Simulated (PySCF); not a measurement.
# CH5AlClN (SMILES [CH3][Al]([NH2])[Cl]): levels of theory compared

Aim: a comparison of 6 runs (HF/STO-3G, HF/3-21G, HF/def2-SVP, B3LYP/pcseg-1, PBE0/def2-SVP, MP2/3-21G) of CH5AlClN. 

The calculation is run with PySCF 2.14.0.

**1. Starting point**

CH5AlClN has 9 atoms, charge 0, and is taken as a singlet. As SMILES, `[CH3][Al]([NH2])[Cl]`. Geometry: relaxed at PBE0-D4/def2-TZVP.

Bond lengths: C1–Al2 1.937 Å, Al2–N3 1.760 Å, Al2–Cl4 2.107 Å, C1–H5 1.094 Å, C1–H6 1.093 Å, C1–H7 1.094 Å, N3–H8 1.007 Å, N3–H9 1.007 Å. Some angles: C1–Al2–N3 123.8°, C1–Al2–Cl4 120.5°, N3–Al2–Cl4 115.7°, Al2–C1–H5 110.8°, Al2–C1–H6 112.1°, Al2–C1–H7 110.8°, Al2–N3–H8 124.5°, Al2–N3–H9 124.9°, H5–C1–H6 108.0°, H5–C1–H7 106.8°.

**2. Energy and gradient at HF/STO-3G (run 1)**

input.xyz

```xyz
9
CH5AlClN
C     -0.205900     1.361200    -0.609600
Al    -0.189100    -0.538400    -0.232700
N      0.585600    -1.249700     1.178300
Cl    -1.131000    -1.896700    -1.539000
H      0.272200     1.571200    -1.570600
H      0.313700     1.937600     0.159600
H     -1.231400     1.735100    -0.678200
H      0.601000    -2.235100     1.384800
H      1.073600    -0.731500     1.890300
```

run.py

```python
import pyscf.grad
from pyscf import gto

mol = gto.M(
    atom='input.xyz',
    basis='sto-3g',
    max_memory=1860,
    verbose=4,
)

mf = mol.RHF()
mf.conv_tol = 1e-10
mf.kernel()
if not mf.converged:
    mf = mf.newton().run(mf.mo_coeff, mf.mo_occ)

e_tot = mf.e_tot
print('E = %.10f Eh' % e_tot)
grad = mf.Gradients().kernel()
mf.analyze()
```

Command:

```bash
$ OMP_NUM_THREADS=1 python run.py
```

Output:

```text
PySCF version 2.14.0

[... 78 lines left out ...]
Two-electron Energy =                  497.938528980510853
[... 8 lines left out ...]
MO #5   energy= -10.2690056797688  occ= 2
[... 6 lines left out ...]
MO #12  energy= -3.01854053954127  occ= 2
[... 6 lines left out ...]
MO #19  energy= -0.510862394676273 occ= 2
[... 6 lines left out ...]
MO #26  energy= 0.360509892772006  occ= 0
[... 6 lines left out ...]
MO #33  energy= 0.821446667039485  occ= 0
[... 45 lines left out ...]
Dipole moment(X, Y, Z, Debye):  1.58352,  1.84488,  2.27652
```

Run time: 4.2 s. Hardware: 1 thread of Intel Xeon at 2.50GHz (Skylake/Cascade Lake), shared host; peak memory 0.12 GiB.

**3. Energy and gradient at HF/3-21G (run 2)**

run.py

```python
import pyscf.grad
from pyscf import gto, scf

system = gto.M(
    atom='''
C     -0.205900     1.361200    -0.609600
Al    -0.189100    -0.538400    -0.232700
N      0.585600    -1.249700     1.178300
Cl    -1.131000    -1.896700    -1.539000
H      0.272200     1.571200    -1.570600
H      0.313700     1.937600     0.159600
H     -1.231400     1.735100    -0.678200
H      0.601000    -2.235100     1.384800
H      1.073600    -0.731500     1.890300
''',
    basis='3-21g',
    verbose=4,
    charge=0,
    max_memory=1860,
)

calc0 = scf.RHF(system)
calc0.conv_tol = 1e-10
calc0.kernel()
if not calc0.converged:
    calc0 = calc0.newton().run(calc0.mo_coeff, calc0.mo_occ)

e_final = calc0.e_tot
print('E = %.10f Eh' % e_final)
grad = calc0.Gradients().kernel()
calc0.analyze()
```

Command:

```bash
$ OMP_NUM_THREADS=1 python run.py
```

Output:

```text
PySCF version 2.14.0

[... 81 lines left out ...]
Two-electron Coulomb Energy =          555.132669045740954
[... 12 lines left out ...]
MO #10  energy= -3.20264239170449  occ= 2
[... 10 lines left out ...]
MO #21  energy= -0.460311589319481 occ= 2
[... 10 lines left out ...]
MO #32  energy= 0.347141967586297  occ= 0
[... 10 lines left out ...]
MO #43  energy= 1.07459373468019   occ= 0
[... 10 lines left out ...]
MO #54  energy= 2.55761321309711   occ= 0
[... 66 lines left out ...]
Dipole moment(X, Y, Z, Debye):  1.78798,  1.85368,  2.61240
```

It took 4.5 s on 1 thread of Intel Xeon at 2.50GHz (Skylake/Cascade Lake), shared host; peak memory 0.13 GiB.

Runs 3 to 5 aren't shown in full; the table further down has their settings and results.

**4. Energy and gradient at MP2/3-21G (run 6)**

input.xyz, as its differences from that of step 2:

```diff
@@ -1,3 +1,3 @@
 9
-CH5AlClN
+
 C     -0.205900     1.361200    -0.609600
```

input.py

```python
import pyscf.grad
from pyscf import gto, mp

mol = gto.M(
    atom='input.xyz',
    verbose=4,
    basis='3-21g',
    spin=0,
    max_memory=1860,
)

calc0 = mol.RHF()
calc0.conv_tol = 1e-10
calc0.kernel()
if not calc0.converged:
    calc0 = calc0.newton().run(calc0.mo_coeff, calc0.mo_occ)

pt = mp.MP2(calc0, frozen=12).run()
e_final = pt.e_tot
print('Final energy', e_final)
grad = pt.Gradients().kernel()
dip = calc0.dip_moment()
pop, q = calc0.mulliken_pop()
```

Command:

```bash
$ OMP_NUM_THREADS=1 python input.py
```

Output:

```text
PySCF version 2.14.0

[... 63 lines left out ...]
converged SCF energy = -792.729817386101
[... 8 lines left out ...]
Final energy -793.0026539322911
[... 8 lines left out ...]
Dipole moment(X, Y, Z, Debye):  1.78798,  1.85368,  2.61240
[... 64 lines left out ...]
charge of    8H =      0.33193
```

It took 6.6 s on 1 thread of Intel Xeon at 2.50GHz (Skylake/Cascade Lake), shared host; peak memory 0.2 GiB.

**5. The series**

```tsv
run	level	integration grid	frozen core orbitals	energy (Eh)	dipole moment (D) of the reference	HOMO energy (eV)	LUMO energy (eV)	wall time
1	HF/STO-3G	–	–	-787.806913	3.33	-8.51	8.98	4.2 s
2	HF/3-21G	–	–	-792.729817	3.67	-10.90	2.97	4.5 s
3	HF/def2-SVP	–	–	-796.482663	2.47	-10.97	3.00	15 s
4	B3LYP/pcseg-1	5	–	-798.617691	2.68	-7.38	-0.23	72 s
5	PBE0/def2-SVP	5	–	-797.945863	2.46	-7.40	0.32	55 s
6	MP2/3-21G	–	12	-793.002654	3.67	-10.90	2.97	6.6 s
```

**6. What came out**

| quantity | value |
| --- | --- |
| run 6: total energy | -793.00265 Eh |
| run 6: dipole moment (Hartree–Fock density) | 3.67 D |
| run 6: HOMO energy (Hartree–Fock orbitals) | -10.90 eV |
| run 6: LUMO energy (Hartree–Fock orbitals) | 2.97 eV |
| run 6: HOMO–LUMO gap (Hartree–Fock orbitals) | 13.88 eV |
| run 6: correlation energy (12 core orbitals frozen) | -272.8 mEh |
| run 6: largest force on an atom | 1.964 eV/Å |

In words: Over runs 1, 2, 3, 4, 5 the dipole moment (its size) runs from 2.46 D (PBE0/def2-SVP) to 3.67 D (HF/3-21G). The two ends differ in method and basis. Over runs 1, 2, 3, 4, 5 the HOMO–LUMO gap runs from 7.15 eV (B3LYP/pcseg-1) to 17.49 eV (HF/STO-3G). Totals of different functionals can't be ranked against each other. In run 1 the basis is minimal, so the values are rough. All runs together took 2.6 min, the longest 72 s.
